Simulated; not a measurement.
CH4F2Ge, SMILES [CH3][GeH]([F])[F], vertical energies of changing the electron count

With the program through its Python package.

`ch4f2ge.xyz`
```text
8

C    -0.29450    0.91500   -0.20390
Ge    0.24570   -0.84510    0.21020
F     1.89180   -0.79650    0.72170
F     0.18250   -1.84620   -1.21860
H    -1.39930    0.92490   -0.56470
H    -0.25410    1.61680    0.68400
H     0.31540    1.37590   -1.02440
H    -0.59530   -1.40210    1.33990
```

Interactive session:
```pycon
>>> import dft as az
>>> def single_point(molecule, charge=0, unpaired=0):
...     calc = molecule.calculation().basis(gaussian='def2-TZVP').functional('R2SCAN0')
...     if charge:
...         calc = calc.charge(charge)
...     if unpaired:
...         calc = calc.spin('collinear', total=unpaired)
...     report = calc.run(threads=1).report
...     if report['published_state_doubts']:
...         print('  doubts:', report['published_state_doubts'])
...     return report['free_energy_ev']
...
>>> ch4f2ge = az.Crystal.molecule_from_extxyz('ch4f2ge.xyz')
>>> # total-energy differences at one geometry
>>> parent = single_point(ch4f2ge, 0, 0)

>>> cation = single_point(ch4f2ge, 1, 1)
>>> print(f'E(N)   = {parent:.5f} eV')
E(N)   = -63054.89147 eV
>>> print(f'E(N-1) = {cation:.5f} eV  (1 unpaired)')
E(N-1) = -63043.03007 eV  (1 unpaired)
>>> print(f'vertical ionisation energy {cation - parent:.3f} eV')
vertical ionisation energy 11.861 eV
```

At this unrelaxed geometry removing an electron costs 11.86 eV.

Caveats:
- Total energies depend on the basis set; only differences at equal settings carry meaning.
- The geometry is a force-field or estimated start, not a minimum of this method, and the basis set is short of its limit. All parts are taken at fixed geometry, without zero-point energy. At an unrelaxed start these energies can be a whole eV from those at the minimum, and a small affinity can change sign.
- It ran for 20 s on 1 thread of Intel(R) Xeon(R) Platinum 8488C (Sapphire Rapids), with other jobs on the host, peak memory 0.55 GiB.

(Lines on the test bed's own set-up are left out of the output.)
